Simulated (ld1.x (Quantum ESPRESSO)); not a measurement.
# A PAW potential for holmium, from input to tests, part 2 of 2

Task: generate the file, and judge it by its errors in other configurations, its logarithmic derivatives, its ghosts and its cutoff.

ld1.x (Quantum ESPRESSO) 7.5; PBE, scalar-relativistic. Earlier steps stand in the parts before.

## Step 3: Configuration tests

The input, Ho.test.in:

```
 &input
   title='Ho', zed=67., rel=1, dft='PBE', iswitch=2,
   config='[Xe] 4f11 5d0 6s2 6p0'
 /
 &test
   file_pseudo='Ho.UPF', nconf=8,
   configts(1)='4f11 5s2 5p6 5d0 6s2 6p0',
   configts(2)='4f11 5s2 5p6 5d0 6s1 6p0',
   configts(3)='4f11 5s2 5p6 5d0 6s0 6p0',
   configts(4)='4f10 5s2 5p6 5d0 6s0 6p0',
   configts(5)='4f11 5s2 5p6 5d0 6s1 6p1',
   configts(6)='4f11 5s2 5p5 5d0 6s2 6p0',
   configts(7)='4f10 5s2 5p6 5d0 6s2 6p0',
   configts(8)='4f10 5s2 5p6 5d1 6s2 6p0'
 /
```

On the command line:

```sh
ld1.x < Ho.test.in > Ho.test.out
```

Ho.test.out, the pseudopotential blocks, each with the warnings that came before it:

```text
     ---------------------- Testing the pseudopotential ----------------------

     Ho
     scalar relativistic calculation

     atomic number is 67.00   valence charge is 21.00
     dft =SLA  PW   PBX  PBC   lsd =0 sic =0 latt =0  beta=0.20 tr2=1.0E-14
     mesh =1265 r(mesh) =  99.01857 xmin = -7.00 dx = 0.01250

     n l     nl             e AE (Ry)        e PS (Ry)    De AE-PS (Ry)
     4 3     4F   1(11.00)       -0.23094       -0.23110        0.00016
     1 0     5S   1( 2.00)       -3.70252       -3.70272        0.00021
     2 1     5P   1( 6.00)       -1.90109       -1.90126        0.00017
     3 2     5D   1( 0.00)       -0.07655       -0.07667        0.00012
     2 0     6S   1( 2.00)       -0.27842       -0.27847        0.00006
     3 1     6P   1( 0.00)       -0.08425       -0.08430        0.00004

     eps = 3.6E-16  iter = 18

     Etot =  -25232.704068 Ry,  -12616.352034 Ha, -343308.428208 eV
     Etotps =  -829.596304 Ry,    -414.798152 Ha,  -11287.232725 eV

     Ekin =     636.401932 Ry,     318.200966 Ha,    8658.689395 eV
     Encl =   -1251.863494 Ry,    -625.931747 Ha,  -17032.470536 eV
     Ehrt =     326.365644 Ry,     163.182822 Ha,    4440.430798 eV
     Ecxc =    -540.500386 Ry,    -270.250193 Ha,   -7353.882382 eV
     (Ecc =    -106.199649 Ry,     -53.099825 Ha,   -1444.919837 eV)

     ---------------------- End of pseudopotential test ----------------------

     ---------------------- Testing the pseudopotential ----------------------

     Ho
     scalar relativistic calculation

     atomic number is 67.00   valence charge is 21.00
     dft =SLA  PW   PBX  PBC   lsd =0 sic =0 latt =0  beta=0.20 tr2=1.0E-14
     mesh =1265 r(mesh) =  99.01857 xmin = -7.00 dx = 0.01250

     n l     nl             e AE (Ry)        e PS (Ry)    De AE-PS (Ry)
     4 3     4F   1(11.00)       -0.70925       -0.69726       -0.01200  !
     1 0     5S   1( 2.00)       -4.18590       -4.17929       -0.00661  !
     2 1     5P   1( 6.00)       -2.38334       -2.38129       -0.00205
     3 2     5D   1( 0.00)       -0.49731       -0.48525       -0.01205  !
     2 0     6S   1( 1.00)       -0.65789       -0.65970        0.00182
     3 1     6P   1( 0.00)       -0.40079       -0.40073       -0.00006

     eps = 7.4E-16  iter = 21

     Etot =  -25232.240386 Ry,  -12616.120193 Ha, -343302.119494 eV
     Etotps =  -829.131782 Ry,    -414.565891 Ha,  -11280.912584 eV
     dEtot_ae =       0.463682 Ry
     dEtot_ps =       0.464522 Ry,   Delta E=      -0.000840 Ry

     Ekin =     638.607916 Ry,     319.303958 Ha,    8688.703329 eV
     Encl =   -1244.208488 Ry,    -622.104244 Ha,  -16928.318873 eV
     Ehrt =     316.746318 Ry,     158.373159 Ha,    4309.553203 eV
     Ecxc =    -540.277528 Ry,    -270.138764 Ha,   -7350.850242 eV
     (Ecc =    -106.199649 Ry,     -53.099825 Ha,   -1444.919837 eV)

     ---------------------- End of pseudopotential test ----------------------

     ---------------------- Testing the pseudopotential ----------------------

     Ho
     scalar relativistic calculation

     atomic number is 67.00   valence charge is 21.00
     dft =SLA  PW   PBX  PBC   lsd =0 sic =0 latt =0  beta=0.20 tr2=1.0E-14
     mesh =1265 r(mesh) =  99.01857 xmin = -7.00 dx = 0.01250

     n l     nl             e AE (Ry)        e PS (Ry)    De AE-PS (Ry)
     4 3     4F   1(11.00)       -1.26996       -1.24074       -0.02922  !
     1 0     5S   1( 2.00)       -4.75287       -4.74063       -0.01223  !
     2 1     5P   1( 6.00)       -2.94598       -2.94368       -0.00229
     3 2     5D   1( 0.00)       -0.99377       -0.96242       -0.03135  !
     2 0     6S   1( 0.00)       -1.08035       -1.08963        0.00928  !
     3 1     6P   1( 0.00)       -0.75086       -0.75380        0.00294

     eps = 3.1E-15  iter = 27

     Etot =  -25231.372311 Ry,  -12615.686156 Ha, -343290.308738 eV
     Etotps =  -828.258755 Ry,    -414.129378 Ha,  -11269.034453 eV
     dEtot_ae =       1.331757 Ry
     dEtot_ps =       1.337548 Ry,   Delta E=      -0.005792 Ry

     Ekin =     641.699791 Ry,     320.849895 Ha,    8730.770431 eV
     Encl =   -1235.850346 Ry,    -617.925173 Ha,  -16814.600550 eV
     Ehrt =     305.969149 Ry,     152.984575 Ha,    4162.922353 eV
     Ecxc =    -540.077350 Ry,    -270.038675 Ha,   -7348.126687 eV
     (Ecc =    -106.199649 Ry,     -53.099825 Ha,   -1444.919837 eV)

     ---------------------- End of pseudopotential test ----------------------

     BEWARE! Errors in PS-KS equations
     Warning: n=1, l=0 expected 0 nodes, found 1
     Warning: n=2, l=0 expected 1 nodes, found 2
     Warning: n=2, l=1 expected 0 nodes, found 1
     ---------------------- Testing the pseudopotential ----------------------

     Ho
     scalar relativistic calculation

     atomic number is 67.00   valence charge is 21.00
     dft =SLA  PW   PBX  PBC   lsd =0 sic =0 latt =0  beta=0.20 tr2=1.0E-14
     mesh =1265 r(mesh) =  99.01857 xmin = -7.00 dx = 0.01250

     n l     nl             e AE (Ry)        e PS (Ry)    De AE-PS (Ry)
     4 3     4F   1(10.00)       -2.57904       -5.05734        2.47830  !
     1 0     5S   1( 2.00)       -5.88984       -5.62623       -0.26361  !
     2 1     5P   1( 6.00)       -4.00596       -6.26312        2.25716  !
     3 2     5D   1( 0.00)       -1.83203       -1.83203        0.00000
     2 0     6S   1( 0.00)       -1.71921       -2.23497        0.51576  !
     3 1     6P   1( 0.00)       -1.29305       -1.41244        0.11939  !

     eps = 9.2E-15  iter = 72

     Etot =  -25229.464161 Ry,  -12614.732080 Ha, -343264.347028 eV
     Etotps =  -823.588911 Ry,    -411.794456 Ha,  -11205.497987 eV
     dEtot_ae =       3.239907 Ry
     dEtot_ps =       6.007392 Ry,   Delta E=      -2.767485 Ry

     Ekin =     619.495517 Ry,     309.747758 Ha,    8428.665891 eV
     Encl =   -1148.452756 Ry,    -574.226378 Ha,  -15625.495766 eV
     Ehrt =     241.650547 Ry,     120.825274 Ha,    3287.823189 eV
     Ecxc =    -536.282219 Ry,    -268.141110 Ha,   -7296.491301 eV
     (Ecc =    -106.199649 Ry,     -53.099825 Ha,   -1444.919837 eV)

     ---------------------- End of pseudopotential test ----------------------

     ---------------------- Testing the pseudopotential ----------------------

     Ho
     scalar relativistic calculation

     atomic number is 67.00   valence charge is 21.00
     dft =SLA  PW   PBX  PBC   lsd =0 sic =0 latt =0  beta=0.20 tr2=1.0E-14
     mesh =1265 r(mesh) =  99.01857 xmin = -7.00 dx = 0.01250

     n l     nl             e AE (Ry)        e PS (Ry)    De AE-PS (Ry)
     4 3     4F   1(11.00)       -0.33896       -0.32695       -0.01201  !
     1 0     5S   1( 2.00)       -3.81440       -3.80796       -0.00644  !
     2 1     5P   1( 6.00)       -2.01191       -2.01011       -0.00180
     3 2     5D   1( 0.00)       -0.15349       -0.14344       -0.01004  !
     2 0     6S   1( 1.00)       -0.33915       -0.34069        0.00155
     3 1     6P   1( 1.00)       -0.13161       -0.13147       -0.00014

     eps = 1.8E-15  iter = 25

     Etot =  -25232.503211 Ry,  -12616.251605 Ha, -343305.695409 eV
     Etotps =  -829.394569 Ry,    -414.697284 Ha,  -11284.487983 eV
     dEtot_ae =       0.200857 Ry
     dEtot_ps =       0.201735 Ry,   Delta E=      -0.000878 Ry

     Ekin =     638.938376 Ry,     319.469188 Ha,    8693.199462 eV
     Encl =   -1252.153349 Ry,    -626.076675 Ha,  -17036.414212 eV
     Ehrt =     324.303886 Ry,     162.151943 Ha,    4412.379156 eV
     Ecxc =    -540.483482 Ry,    -270.241741 Ha,   -7353.652389 eV
     (Ecc =    -106.199649 Ry,     -53.099825 Ha,   -1444.919837 eV)

     ---------------------- End of pseudopotential test ----------------------
```

4 tests gave no usable energy difference (4f10 5s2 5p6 5d0 6s0 6p0; 4f11 5s2 5p5 5d0 6s2 6p0; 4f10 5s2 5p6 5d0 6s2 6p0; 4f10 5s2 5p6 5d1 6s2 6p0); the test run stopped with "negative rho".

Excitation and ionisation energies from 4f11 5s2 5p6 5d0 6s2 6p0, with the error of the potential.

| valence configuration | charge | ΔE all-electron (eV) | error AE − PS (meV) |
| --- | --- | --- | --- |
| 4f11 5s2 5p6 5d0 6s1 6p0 | +1 | 6.309 | -11 |
| 4f11 5s2 5p6 5d0 6s0 6p0 | +2 | 18.119 | -79 |
| 4f11 5s2 5p6 5d0 6s1 6p1 | 0 | 2.733 | -12 |

## Step 4: Does it scatter like the atom?

Taken from the files of the generation run. The phase is arctan(r·u′/u) with u = r·R, unwrapped, with energies in Ry. A pole is an energy at which the radial function vanishes at the test radius. The pseudo phase is shifted by a multiple of π to meet the all-electron one at the reference energy. Levels narrower than the energy grid can be missing from the poles. Left out: s, p, where the overlap operator is not positive , so their phases aren't trusted. The last column is the largest difference on the grid between −1 and +1 Ry.

| channel | radius (bohr) | reference (Ry) | poles AE | poles PS | window around the reference with phases within 0.05 rad (Ry) | largest difference near zero (rad) |
| --- | --- | --- | --- | --- | --- | --- |
| d | 3.50 | -0.08 | 0.35, 3.81 | -2.07, 0.35, 3.80 | above -2.0 | 0.001 |
| f | 3.50 | -0.23 | -0.23, 2.52 | -0.23, 2.52 | the whole range | 0.000 |

Phases (rad) along the scan:

| E (Ry) | d AE | d PS | f AE | f PS |
| --- | --- | --- | --- | --- |
| -6.00 | 1.454 | 4.595 | 1.459 | 1.459 |
| -5.48 | 1.448 | 4.589 | 1.454 | 1.454 |
| -4.96 | 1.442 | 4.583 | 1.449 | 1.449 |
| -4.44 | 1.434 | 4.575 | 1.442 | 1.442 |
| -3.92 | 1.425 | 4.566 | 1.435 | 1.435 |
| -3.40 | 1.414 | 4.555 | 1.427 | 1.427 |
| -2.88 | 1.400 | 4.541 | 1.416 | 1.416 |
| -2.36 | 1.382 | 4.519 | 1.403 | 1.403 |
| -1.84 | 1.355 | 1.360 | 1.386 | 1.386 |
| -1.32 | 1.311 | 1.312 | 1.363 | 1.363 |
| -0.80 | 1.217 | 1.218 | 1.326 | 1.326 |
| -0.28 | 0.725 | 0.725 | 1.171 | 1.171 |
| 0.24 | -1.484 | -1.484 | -1.951 | -1.951 |
| 0.76 | -1.756 | -1.756 | -2.264 | -2.264 |
| 1.28 | -2.026 | -2.029 | -3.716 | -3.717 |
| 1.80 | -3.276 | -3.293 | -4.483 | -4.483 |
| 2.32 | -4.365 | -4.367 | -4.670 | -4.670 |
| 2.84 | -4.575 | -4.575 | -4.773 | -4.774 |
| 3.36 | -4.663 | -4.663 | -4.884 | -4.885 |
| 3.88 | -4.719 | -4.720 | -5.150 | -5.155 |
| 4.40 | -4.768 | -4.770 | -6.880 | -6.905 |
| 4.92 | -4.822 | -4.829 | -7.604 | -7.607 |

## Step 5: Cutoff and ghost test in a Bessel basis

This step uses the generator's waves and projectors in a separate script. Basis: spherical Bessel functions vanishing at 20 bohr, q² up to the cutoff; potential fixed at the reference.

No cutoffs are read. The overlap operator is not positive in s, p (lowest eigenvalue -0.380), so the test is not defined there. Ghost test: ghost state, bound below the all-electron valence or empty levels of the same l: d at -28.2 eV (s, p not tested).

## Step 6: Outcome

The summary covers parts 1 to 2.

```
                                                quantity                                                     value
                                                 cutoffs                                            not determined
                                            bound ghosts                                            d at -28.19 eV
                            largest test error (AE − PS)  -79 meV, for 4f11 5s2 5p6 5d0 6s0 6p0 (4 tests unsolved)
largest phase difference near zero energy, channels read                                                 0.001 rad
         lowest eigenvalue of the overlap (Bessel basis)                                                -0.380 (s)
```

In words: It has a bound ghost (d), a state that the atom doesn't have, and that rules the file out. The overlap operator is not positive definite in s, p, so a plane-wave run would break down once the basis is large enough. The worst unpolarised test, 4f11 5s2 5p6 5d0 6s0 6p0, is off by 79 meV on 18.1 eV; by total energies transferability rates as fair where solved. The test run broke off, so later configurations gave nothing; the verdict rests on few tests. No cutoffs are read. Near zero energy the phases of the channels with partial waves that could be evaluated agree within 0.001 rad. The pseudo curves have a pole with no partner nearby in the atom's: d at -2.07 Ry.

Timing: the run behind this took 4.2 s of wall time on one thread of Intel Xeon Platinum 8488C. The machine was shared with other jobs.
